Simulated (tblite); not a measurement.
**GFN1-xTB run of GaSbH4O (SMILES [GaH2][O][SbH2])**

We compute a geometry optimisation of GaSbH4O. 

The calculation is run with tblite 0.8.0.

18 further runs of the same task are left out: 18 set aside as unsound or not needed.

**1. The system as given**

GaSbH4O: 7 atoms, total charge 0, spin state singlet. SMILES: `[GaH2][O][SbH2]`. The shape comes from GFN2-xTB, which is rough for such elements, and wasn't checked as a minimum. This is one conformer, not always the lowest. The run starts from this shape.

Bond lengths: Ga1–O2 1.694 Å, O2–Sb3 1.981 Å, Ga1–H4 1.546 Å, Ga1–H5 1.546 Å, Sb3–H6 1.704 Å, Sb3–H7 1.703 Å. Angles: Ga1–O2–Sb3 178.4°, O2–Ga1–H4 117.5°, O2–Ga1–H5 117.7°, O2–Sb3–H6 92.1°, O2–Sb3–H7 92.0°, H4–Ga1–H5 124.8°, H6–Sb3–H7 87.2°.

**2. A geometry optimisation at GFN1-xTB**

File geom.xyz:

```xyz
7
start geometry
Ga    -1.296670     0.242970    -1.014180
O      0.222170     0.132180    -0.273010
Sb     1.976580     0.024330     0.641390
H     -2.173260    -1.030730    -1.040530
H     -1.704520     1.607240    -1.616710
H      1.315790     0.579490     2.110550
H      1.659900    -1.555480     1.192490
```

File job.py:

```python
"""GFN1-xTB geometry optimisation"""
import json
import numpy as np
from tblite.interface import Calculator
from tblite.interface import symbols_to_numbers
from scipy.optimize import minimize

symbols = list(map(str, np.loadtxt("geom.xyz", skiprows=2, usecols=0, dtype=str, ndmin=1)))
numbers = np.array(symbols_to_numbers(symbols))
positions = np.loadtxt("geom.xyz", skiprows=2, usecols=(1, 2, 3), ndmin=2) / 0.529177210903

xtb = Calculator("GFN1-xTB", numbers, positions, charge=0, uhf=0)
xtb.set("verbosity", 0)
xtb.set("accuracy", 0.01)
last, frames, energies, grads = [None], [], [], []

def fun(x):
    xtb.update(x.reshape(-1, 3))
    last[0] = xtb.singlepoint(last[0])
    return float(last[0].get('energy')), last[0].get('gradient').ravel()

def show(x):
    e, g = fun(x)
    frames.append(x.reshape(-1, 3).tolist())
    energies.append(e)
    grads.append(g.reshape(-1, 3).tolist())
    print(f"{len(energies) - 1:4d} {e:16.9f} {np.abs(g).max():12.3e} {np.linalg.norm(g):12.3e}")

print("step      energy/Eh       max grad     grad norm")
show(positions.ravel())
opt = minimize(fun, positions.ravel(), jac=True, method="BFGS", callback=show, options={"gtol": 3e-05, "maxiter": 500})
print("converged:", opt.success, "-", opt.message)
fun(opt.x)
result = last[0]
final = opt.x.reshape(-1, 3)
print("final geometry (angstrom)")
for s, p in zip(symbols, final * 0.529177210903):
    print(f"{s:<2} {p[0]:12.6f} {p[1]:12.6f} {p[2]:12.6f}")
print(f"Total energy: {result.get('energy') * 27.211386:.8f} eV")
eps = np.atleast_2d(result.get("orbital-energies")) * 27.211386
occ = np.atleast_2d(result.get("orbital-occupations"))
filled = occ.sum(axis=0) if eps.shape[0] == 1 else occ[0]
homo = np.nonzero(filled > 0.5)[0].max()
print(f"HOMO {eps[0, homo]:.4f} eV")
if homo + 1 < eps.shape[1]:
    print(f"LUMO {eps[0, homo + 1]:.4f} eV, gap {eps[0, homo + 1] - eps[0, homo]:.4f} eV")
mu = result.get("dipole") * 2.541746
print(f"dipole: {np.linalg.norm(mu):.4f} D, components " + " ".join(f"{c:.4f}" for c in mu))
q = result.get("charges")
print("Charges:", " ".join(f"{s}{i + 1}={c:+.4f}" for i, (s, c) in enumerate(zip(symbols, q))))
out = {k: np.asarray(result.get(k)).tolist() for k in ("energy", "gradient", "charges", "dipole", "orbital-energies", "orbital-occupations")}
out.update(symbols=symbols, positions=(positions * 0.529177210903).tolist(), final=final.tolist(), frames=frames, step_energies=energies, grads=grads, success=bool(opt.success))
json.dump(out, open("results.json", "w"))
```

Run with:

```
$ python job.py
```

The program printed:

```text
step      energy/Eh       max grad     grad norm
   0    -10.725494472    3.442e-02    4.605e-02
   1    -10.727047599    1.861e-02    2.345e-02
   2    -10.727782119    5.429e-03    1.129e-02
   3    -10.727976435    4.703e-03    9.442e-03
   4    -10.728126112    3.312e-03    7.880e-03
   5    -10.728223311    2.542e-03    6.467e-03
   6    -10.728297486    3.806e-03    5.814e-03
   7    -10.728357319    3.808e-03    5.694e-03
   8    -10.728412843    2.641e-03    5.021e-03
   9    -10.728450319    1.745e-03    3.735e-03
  10    -10.728470924    1.532e-03    3.030e-03
  11    -10.728486565    2.052e-03    2.886e-03
  12    -10.728500848    1.984e-03    2.636e-03
  13    -10.728511259    1.101e-03    2.009e-03
  14    -10.728517309    8.564e-04    1.644e-03
  15    -10.728522157    1.226e-03    1.830e-03
  16    -10.728529964    1.539e-03    2.377e-03
  17    -10.728542566    1.700e-03    2.923e-03
  18    -10.728560703    1.591e-03    2.964e-03
  19    -10.728572740    1.031e-03    2.092e-03
  20    -10.728578423    7.886e-04    1.403e-03
  21    -10.728581815    7.214e-04    1.413e-03
  22    -10.728586145    1.087e-03    1.749e-03
  23    -10.728593173    1.308e-03    2.181e-03
  24    -10.728604171    1.255e-03    2.539e-03
  25    -10.728617785    1.230e-03    2.576e-03
  26    -10.728627372    1.019e-03    2.119e-03
  27    -10.728634692    6.262e-04    1.514e-03
  28    -10.728638083    5.137e-04    1.206e-03
  29    -10.728640540    5.935e-04    1.143e-03
  30    -10.728643372    7.877e-04    1.346e-03
  31    -10.728647789    8.611e-04    1.738e-03
  32    -10.728654435    1.090e-03    2.007e-03
  33    -10.728661202    9.220e-04    1.627e-03
  34    -10.728664612    3.948e-04    7.384e-04
  35    -10.728665346    9.676e-05    2.573e-04
  36    -10.728665450    9.166e-05    2.282e-04
  37    -10.728665549    9.879e-05    2.483e-04
  38    -10.728665725    1.363e-04    2.928e-04
  39    -10.728666046    1.785e-04    3.646e-04
  40    -10.728666629    2.269e-04    4.741e-04
  41    -10.728667658    2.740e-04    6.374e-04
  42    -10.728669370    3.595e-04    8.703e-04
  43    -10.728671881    5.534e-04    1.161e-03
  44    -10.728674283    6.834e-04    1.263e-03
  45    -10.728677372    7.390e-04    1.197e-03
  46    -10.728680436    6.793e-04    1.130e-03
  47    -10.728683383    7.640e-04    1.267e-03
  48    -10.728687571    9.159e-04    1.620e-03
  49    -10.728694506    1.212e-03    2.116e-03
  50    -10.728705868    1.734e-03    2.695e-03
  51    -10.728722120    2.124e-03    3.276e-03
  52    -10.728738829    1.815e-03    2.957e-03
  53    -10.728756821    1.267e-03    2.217e-03
  54    -10.728766087    7.102e-04    1.626e-03
  55    -10.728772899    9.395e-04    2.343e-03
  56    -10.728778682    5.460e-04    1.388e-03
  57    -10.728784830    5.069e-04    1.111e-03
  58    -10.728793455    6.959e-04    1.432e-03
  59    -10.728802377    7.726e-04    1.737e-03
  60    -10.728815012    6.115e-04    1.332e-03
  61    -10.728827476    5.339e-04    1.071e-03
  62    -10.728830796    5.964e-04    1.124e-03
  63    -10.728834067    4.872e-04    9.833e-04
  64    -10.728836250    4.179e-04    8.523e-04
  65    -10.728839508    4.618e-04    8.134e-04
  66    -10.728841720    4.409e-04    7.931e-04
  67    -10.728842870    4.125e-04    8.150e-04
  68    -10.728844384    2.867e-04    5.844e-04
  69    -10.728846135    3.448e-04    6.434e-04
  70    -10.728847387    3.420e-04    4.861e-04
  71    -10.728847888    2.885e-04    3.932e-04
  72    -10.728848132    1.957e-04    2.885e-04
  73    -10.728848383    5.466e-05    1.512e-04
  74    -10.728848454    6.476e-05    1.076e-04
  75    -10.728848479    6.758e-05    9.905e-05
  76    -10.728848497    6.729e-05    1.056e-04
  77    -10.728848529    6.551e-05    1.233e-04
  78    -10.728848587    7.207e-05    1.531e-04
  79    -10.728848692    1.043e-04    1.973e-04
  80    -10.728848879    1.443e-04    2.592e-04
  81    -10.728849193    1.918e-04    3.397e-04
  82    -10.728849648    2.338e-04    4.239e-04
  83    -10.728850008    2.093e-04    4.101e-04
  84    -10.728850319    1.408e-04    3.067e-04
  85    -10.728850500    9.541e-05    2.126e-04
  86    -10.728850592    8.306e-05    1.859e-04
  87    -10.728850723    8.016e-05    1.869e-04
  88    -10.728850941    1.108e-04    2.094e-04
  89    -10.728851297    1.233e-04    2.283e-04
  90    -10.728851771    8.676e-05    1.712e-04
  91    -10.728851914    3.370e-05    7.560e-05
  92    -10.728851948    1.035e-05    2.174e-05
converged: True - Optimization terminated successfully.
final geometry (angstrom)
Ga    -1.388356     0.226849    -1.072392
O      0.168490     0.020583    -0.242687
Sb     1.976692    -0.201846     0.586029
H     -2.033198    -1.070857    -1.555983
H     -1.859883     1.674446    -1.198283
H      1.642442     0.838451     1.891452
H      1.493803    -1.487626     1.591865
Total energy: -291.94693170 eV
HOMO -11.6359 eV
LUMO -5.9022 eV, gap 5.7337 eV
dipole: 2.1908 D, components 1.7353 0.0606 -1.3360
Charges: Ga1=+0.4742 O2=-0.5564 Sb3=+0.4004 H4=-0.0939 H5=-0.0939 H6=-0.0652 H7=-0.0652
```

It took 2.5 s on 1 thread of Intel Xeon at 2.50GHz (Skylake/Cascade Lake), shared host; peak memory 0.085 GiB.

Step by step:

| step | energy from the first frame kept (eV) | largest force (eV/Å) |
| --- | --- | --- |
| 0 | 0.0000 | 1.9758 |
| 4 | -0.0716 | 0.2441 |
| 8 | -0.0794 | 0.1575 |
| 12 | -0.0818 | 0.1033 |
| 16 | -0.0826 | 0.1026 |
| 20 | -0.0839 | 0.0485 |
| 24 | -0.0846 | 0.0689 |
| 28 | -0.0855 | 0.0327 |
| 32 | -0.0860 | 0.0596 |
| 36 | -0.0863 | 0.0053 |
| 40 | -0.0863 | 0.0135 |
| 44 | -0.0865 | 0.0379 |
| 48 | -0.0869 | 0.0518 |
| 52 | -0.0883 | 0.0979 |
| 56 | -0.0894 | 0.0349 |
| 60 | -0.0904 | 0.0332 |
| 64 | -0.0909 | 0.0233 |
| 68 | -0.0912 | 0.0184 |
| 72 | -0.0913 | 0.0108 |
| 76 | -0.0913 | 0.0036 |
| 80 | -0.0913 | 0.0095 |
| 84 | -0.0913 | 0.0089 |
| 88 | -0.0913 | 0.0071 |
| 92 | -0.0914 | 0.0007 |

After the run. Bond lengths: Ga1–O2 1.776 Å, O2–Sb3 2.001 Å, Ga1–H4 1.528 Å, Ga1–H5 1.528 Å, Sb3–H6 1.702 Å, Sb3–H7 1.702 Å. Angles: Ga1–O2–Sb3 176.6°, O2–Ga1–H4 114.8°, O2–Ga1–H5 114.8°, O2–Sb3–H6 94.1°, O2–Sb3–H7 94.1°, H4–Ga1–H5 130.4°, H6–Sb3–H7 87.3°.

**3. Outcome**

Level: GFN1-xTB.

| quantity | value |
| --- | --- |
| total energy at the end | -10.72885 Eh |
| dipole moment | 2.19 D |
| HOMO energy | -11.64 eV |
| LUMO energy | -5.90 eV |
| HOMO–LUMO gap | 5.73 eV |

**Reading.** At the final geometry: Bond lengths: Ga1–O2 1.776 Å, O2–Sb3 2.001 Å, Ga1–H4 1.528 Å, Ga1–H5 1.528 Å, Sb3–H6 1.702 Å, Sb3–H7 1.702 Å. Angles: Ga1–O2–Sb3 176.6°, O2–Ga1–H4 114.8°, O2–Ga1–H5 114.8°, O2–Sb3–H6 94.1°, O2–Sb3–H7 94.1°, H4–Ga1–H5 130.4°, H6–Sb3–H7 87.3°. The optimisation took 92 steps and changed the energy by -0.091 eV.
